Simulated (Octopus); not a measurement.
# GeH3SCl (SMILES [SH][GeH2][Cl]): a chain of runs, part 3 of 4

Octopus 16.4.

### 4 Energy and forces at PBE (scalar, in the pseudopotentials, pseudodojo_pbe potentials, box margin 4 angstrom, extra states 0, grid spacing 0.170025 angstrom, mix field default) (run 8)

The run is started by

```console
$ OMP_NUM_THREADS=1 octopus > gs.log
```

The program printed:

```text
Version                : 16.4
************************** Calculation Mode **************************
Input: [CalculationMode = gs]
Input: [SpinComponents = unpolarized]
******************************* Space ********************************
Octopus will run in 3 dimension(s).
Octopus will treat the system as periodic in 0 dimension(s).
Input: [AllElectronType = no]
Input: [PseudopotentialSet = pseudodojo_pbe]
Reading Coordinates from Coordinates block
****************************** Species *******************************
  Species 'S'
    type             : pseudopotential
    file format      : UPF2
    valence charge   : 6.0
    atomic number    :  16
    form on file     : kleinman-bylander
    lmax             : 2
    llocal           : -1
    projectors per l : 2
    total projectors : 6
    application form : kleinman-bylander
    orbitals         :  4
    bound orbitals   :  4
  Species 'Ge'
    type             : pseudopotential
    file format      : UPF2
    valence charge   : 14.0
    atomic number    :  32
    form on file     : kleinman-bylander
    lmax             : 2
    llocal           : -1
    projectors per l : 2
    total projectors : 6
    application form : kleinman-bylander
    orbitals         :  9
    bound orbitals   :  9
  Species 'Cl'
    type             : pseudopotential
    file format      : UPF2
    valence charge   : 7.0
    atomic number    :  17
    form on file     : kleinman-bylander
    lmax             : 2
    llocal           : -1
    projectors per l : 2
    total projectors : 6
    application form : kleinman-bylander
    orbitals         :  4
    bound orbitals   :  4
  Species 'H'
    type             : pseudopotential
    file format      : UPF2
    valence charge   : 1.0
    atomic number    :   1
    form on file     : kleinman-bylander
    lmax             : 1
    llocal           : -1
    projectors per l : 2
    total projectors : 4
    application form : kleinman-bylander
    orbitals         :  1
    bound orbitals   :  1
***************************** Symmetries *****************************
Symmetry elements :
Symmetry group    : C1
Input: [CurvMethod = curv_affine]
Input: [DerivativesStencil = stencil_star]
Input: [SmearingFunction = semiconducting]
Input: [SymmetrizeDensity = no]
******************************* States *******************************
Total electronic charge  =       30.000
Number of states         =       15
States block-size        =        4
************************** Parallelization ***************************
Info: Octopus will run in *serial*
******************************** Grid ********************************
Simulation Box:
  Type = minimum
  Radius  [A] =   4.000
Main mesh:
  Spacing [A] = ( 0.170, 0.170, 0.170)    volume/point [A^3] =      0.00492
  # inner mesh =     130265
  # total mesh =     179267
  Grid Cutoff [eV] =  1300.765254    Grid Cutoff [Ry] =    95.604491
Input: [StatesPack = yes]
Input: [StatesOrthogonalization = cholesky_serial]
Info: the XCFunctional has been selected to match the pseudopotentials
      used in the calculation.
**************************** Theory Level ****************************
Input: [TheoryLevel = kohn_sham]
Exchange-correlation:
  Exchange
    Perdew, Burke & Ernzerhof (GGA)
  Correlation
    Perdew, Burke & Ernzerhof (GGA)
****************************** Hartree *******************************
Input: [DressedOrbitals = no]
The chosen Poisson solver is 'interpolating scaling functions'
Input: [FilterPotentials = filter_TS]
Info: Pseudopotential for S
  Radii for localized parts:
    local part     =  1.2 A
    non-local part =  1.2 A
    orbitals       =  4.6 A
Info: Pseudopotential for Ge
  Radii for localized parts:
    local part     =  1.3 A
    non-local part =  1.4 A
    orbitals       =  5.9 A
Info: Pseudopotential for Cl
  Radii for localized parts:
    local part     =  1.2 A
    non-local part =  1.3 A
    orbitals       =  4.2 A
Info: Pseudopotential for H
  Radii for localized parts:
    local part     =  1.0 A
    non-local part =  0.8 A
    orbitals       =  4.6 A
Input: [RelativisticCorrection = non_relativistic]
Input: [DFTULevel = dft_u_none]
Input: [MagneticConstrain = 0]
****************** Approximate memory requirements *******************
Mesh
  global  :       1.4 MiB
  local   :       5.5 MiB
  total   :       6.8 MiB
States
  real    :      20.5 MiB (par_kpoints + par_states + par_domains)
  complex :      41.0 MiB (par_kpoints + par_states + par_domains)
Info: Generating external potential
      done.
Input: [InteractionTiming = timing_exact]
Info: Octopus initialization completed.
Info: Starting calculation mode.
Info: Allocating ground state wave-functions
      Block       1 contains       4 states:       1 -       4
      Block       2 contains       4 states:       5 -       8
      Block       3 contains       4 states:       9 -      12
      Block       4 contains       3 states:      13 -      15
Info: Ground-state allocation done.
Info: Could not find 'restart/gs' directory for restart.
Info: No restart information will be read.
** Warning:
**   Unable to read wavefunctions.
**   Starting from scratch!
**************************** Eigensolver *****************************
Input: [Eigensolver = cg]
Input: [Preconditioner = pre_filter]
Input: [PreconditionerFilterFactor = 0.5000]
Input: [SubspaceDiagonalization = standard]
Input: [MixField = potential] (what to mix during SCF cycles)
Input: [MixingScheme = broyden]
Info: Mixing uses    4 steps and restarts after   20 steps.
Input: [LCAOStart = lcao_states]
Input: [LCAOScaleFactor = 1.000]
Input: [LCAOMaximumOrbitalRadius = 10.58 A]
Info: Double-precision storage for     5 extra orbitals will be allocated.
Info: Unnormalized total charge =     29.997316
Info: Renormalized total charge =     30.000000
Info: Setting up Hamiltonian.
Info: Performing initial LCAO calculation with     20 orbitals.
Info: Getting Hamiltonian matrix elements.
Eigenvalues [eV]
 #st  Spin   Eigenvalue      Occupation
   1   --   -30.792936       2.000000
   2   --   -30.683863       2.000000
   3   --   -30.533340       2.000000
   4   --   -30.447521       2.000000
   5   --   -30.433976       2.000000
   6   --   -21.898062       2.000000
   7   --   -19.948619       2.000000
   8   --   -14.862193       2.000000
   9   --   -11.421522       2.000000
  10   --   -10.458315       2.000000
  11   --   -10.315769       2.000000
  12   --    -9.799053       2.000000
  13   --    -8.909249       2.000000
  14   --    -8.825341       2.000000
  15   --    -7.965294       2.000000
Info: Ground-state restart information will be written to 'restart/gs'.
Info: SCF using real wavefunctions.
Info: Starting SCF iteration.
*********************** SCF CYCLE ITER #    1 ************************
 etot  = -3.24775104E+03 abs_ev   =  6.51E+00 rel_ev   =  1.16E-02
 ediff =        1.19E+02 abs_dens =  2.95E+00 rel_dens =  9.83E-02
Converged eigenvectors: 0
#  State  Eigenvalue [eV]  Occupation    Error
      1      -30.818289    2.000000   ( 1.7E-02)
      2      -30.706498    2.000000   ( 1.5E-02)
      3      -30.549506    2.000000   ( 1.2E-02)
      4      -30.459306    2.000000   ( 9.8E-03)
      5      -30.441687    2.000000   ( 9.3E-03)
      6      -21.983873    2.000000   ( 2.8E-02)
      7      -20.273817    2.000000   ( 6.9E-02)
      8      -15.388128    2.000000   ( 6.1E-02)
      9      -12.066997    2.000000   ( 6.7E-02)
     10      -10.891413    2.000000   ( 5.6E-02)
     11      -10.766911    2.000000   ( 5.2E-02)
     12      -10.045750    2.000000   ( 4.1E-02)
     13       -9.063547    2.000000   ( 3.2E-02)
     14       -8.992544    2.000000   ( 3.5E-02)
     15       -8.099386    2.000000   ( 3.2E-02)
                                                                     ^
*********************** SCF CYCLE ITER #    2 ************************
 etot  = -3.27153852E+03 abs_ev   =  5.54E+00 rel_ev   =  9.97E-03
 ediff =        8.74E-01 abs_dens =  7.10E-01 rel_dens =  2.37E-02
Converged eigenvectors: 0
#  State  Eigenvalue [eV]  Occupation    Error
      1      -31.228389    2.000000   ( 3.1E-03)
      2      -31.166076    2.000000   ( 3.5E-03)
      3      -30.962081    2.000000   ( 3.1E-03)
      4      -30.931238    2.000000   ( 2.8E-03)
      5      -30.886575    2.000000   ( 2.0E-03)
      6      -21.366568    2.000000   ( 7.0E-03)
      7      -19.648508    2.000000   ( 1.1E-02)
      8      -15.177281    2.000000   ( 1.0E-02)
      9      -11.638439    2.000000   ( 1.2E-02)
     10      -10.532123    2.000000   ( 9.7E-03)
     11      -10.378939    2.000000   ( 1.1E-02)
     12       -9.560552    2.000000   ( 8.5E-03)
     13       -8.443554    2.000000   ( 6.8E-03)
     14       -8.386458    2.000000   ( 7.4E-03)
     15       -7.471763    2.000000   ( 7.7E-03)
                                                                     ^
[eigenvalue tables of the cycles between left out]
*********************** SCF CYCLE ITER #    3 ************************
 etot  = -3.26138612E+03 abs_ev   =  8.63E+00 rel_ev   =  1.58E-02
 ediff =        3.73E-01 abs_dens =  1.69E-01 rel_dens =  5.62E-03
*********************** SCF CYCLE ITER #    4 ************************
 etot  = -3.22593554E+03 abs_ev   =  2.20E+01 rel_ev   =  4.20E-02
 ediff =        1.30E+00 abs_dens =  3.18E-01 rel_dens =  1.06E-02
*********************** SCF CYCLE ITER #    5 ************************
 etot  = -3.22117253E+03 abs_ev   =  2.88E+00 rel_ev   =  5.52E-03
 ediff =        1.75E-01 abs_dens =  1.00E-01 rel_dens =  3.33E-03
*********************** SCF CYCLE ITER #    6 ************************
 etot  = -3.23159374E+03 abs_ev   =  5.21E+00 rel_ev   =  9.88E-03
 ediff =        3.83E-01 abs_dens =  1.07E-01 rel_dens =  3.57E-03
*********************** SCF CYCLE ITER #    7 ************************
 etot  = -3.22734642E+03 abs_ev   =  2.12E+00 rel_ev   =  4.03E-03
 ediff =        1.56E-01 abs_dens =  4.27E-02 rel_dens =  1.42E-03
*********************** SCF CYCLE ITER #    8 ************************
 etot  = -3.22793575E+03 abs_ev   =  3.35E-01 rel_ev   =  6.37E-04
 ediff =        2.17E-02 abs_dens =  7.28E-03 rel_dens =  2.43E-04
*********************** SCF CYCLE ITER #    9 ************************
 etot  = -3.22882195E+03 abs_ev   =  3.89E-01 rel_ev   =  7.41E-04
 ediff =        3.26E-02 abs_dens =  1.01E-02 rel_dens =  3.36E-04
*********************** SCF CYCLE ITER #   10 ************************
 etot  = -3.22867432E+03 abs_ev   =  6.49E-02 rel_ev   =  1.23E-04
 ediff =        5.43E-03 abs_dens =  1.82E-03 rel_dens =  6.08E-05
*********************** SCF CYCLE ITER #   11 ************************
 etot  = -3.22861385E+03 abs_ev   =  9.72E-03 rel_ev   =  1.85E-05
 ediff =        2.22E-03 abs_dens =  1.51E-03 rel_dens =  5.04E-05
*********************** SCF CYCLE ITER #   12 ************************
 etot  = -3.22862009E+03 abs_ev   =  3.02E-03 rel_ev   =  5.75E-06
 ediff =        2.29E-04 abs_dens =  2.37E-04 rel_dens =  7.90E-06
*********************** SCF CYCLE ITER #   13 ************************
 etot  = -3.22862912E+03 abs_ev   =  3.02E-04 rel_ev   =  5.75E-07
 ediff =        3.32E-04 abs_dens =  3.07E-04 rel_dens =  1.02E-05
*********************** SCF CYCLE ITER #   14 ************************
 etot  = -3.22862652E+03 abs_ev   =  9.69E-04 rel_ev   =  1.84E-06
 ediff =        9.58E-05 abs_dens =  6.40E-05 rel_dens =  2.13E-06
*********************** SCF CYCLE ITER #   15 ************************
 etot  = -3.22862674E+03 abs_ev   =  5.24E-05 rel_ev   =  9.96E-08
 ediff =        8.37E-06 abs_dens =  2.49E-05 rel_dens =  8.31E-07
Converged eigenvectors: 0
#  State  Eigenvalue [eV]  Occupation    Error
      1      -30.175327    2.000000   ( 3.0E-07)
      2      -30.098386    2.000000   ( 1.5E-06)
      3      -29.930896    2.000000   ( 1.2E-06)
      4      -29.866992    2.000000   ( 1.4E-06)
      5      -29.837951    2.000000   ( 1.3E-06)
      6      -20.432219    2.000000   ( 7.6E-07)
      7      -18.582433    2.000000   ( 3.6E-07)
      8      -14.109316    2.000000   ( 5.4E-07)
      9      -10.639573    2.000000   ( 6.3E-07)
     10       -9.520029    2.000000   ( 5.0E-07)
     11       -9.333274    2.000000   ( 5.8E-07)
     12       -8.731982    2.000000   ( 1.0E-06)
     13       -7.545856    2.000000   ( 1.6E-06)
     14       -7.485636    2.000000   ( 8.1E-07)
     15       -6.586981    2.000000   ( 2.3E-06)
                                                                     ^
*********************** SCF CYCLE ITER #   16 ************************
 etot  = -3.22862596E+03 abs_ev   =  3.22E-04 rel_ev   =  6.12E-07
 ediff =        2.86E-05 abs_dens =  1.20E-05 rel_dens =  4.01E-07
Converged eigenvectors: 0
#  State  Eigenvalue [eV]  Occupation    Error
      1      -30.175296    2.000000   ( 1.7E-07)
      2      -30.098352    2.000000   ( 6.2E-07)
      3      -29.930865    2.000000   ( 8.5E-07)
      4      -29.866958    2.000000   ( 5.6E-07)
      5      -29.837918    2.000000   ( 5.8E-07)
      6      -20.432223    2.000000   ( 3.7E-07)
      7      -18.582438    2.000000   ( 1.7E-07)
      8      -14.109306    2.000000   ( 3.5E-07)
      9      -10.639571    2.000000   ( 4.6E-07)
     10       -9.520026    2.000000   ( 2.9E-07)
     11       -9.333265    2.000000   ( 3.2E-07)
     12       -8.731984    2.000000   ( 2.4E-07)
     13       -7.545860    2.000000   ( 7.8E-07)
     14       -7.485639    2.000000   ( 5.3E-07)
     15       -6.586987    2.000000   ( 1.1E-06)
                                                                     ^
Info: SCF converged in   16 iterations
** Warning:
**   Some of the states are not fully converged!
Info: Number of matrix-vector products:       3124
Octopus emitted 2 warnings.
```

Wall time 25 s (1 thread of Intel Xeon Platinum 8488C (Sapphire Rapids), shared host); peak memory 0.15 GiB.

(Continued in part 4 of 4.)
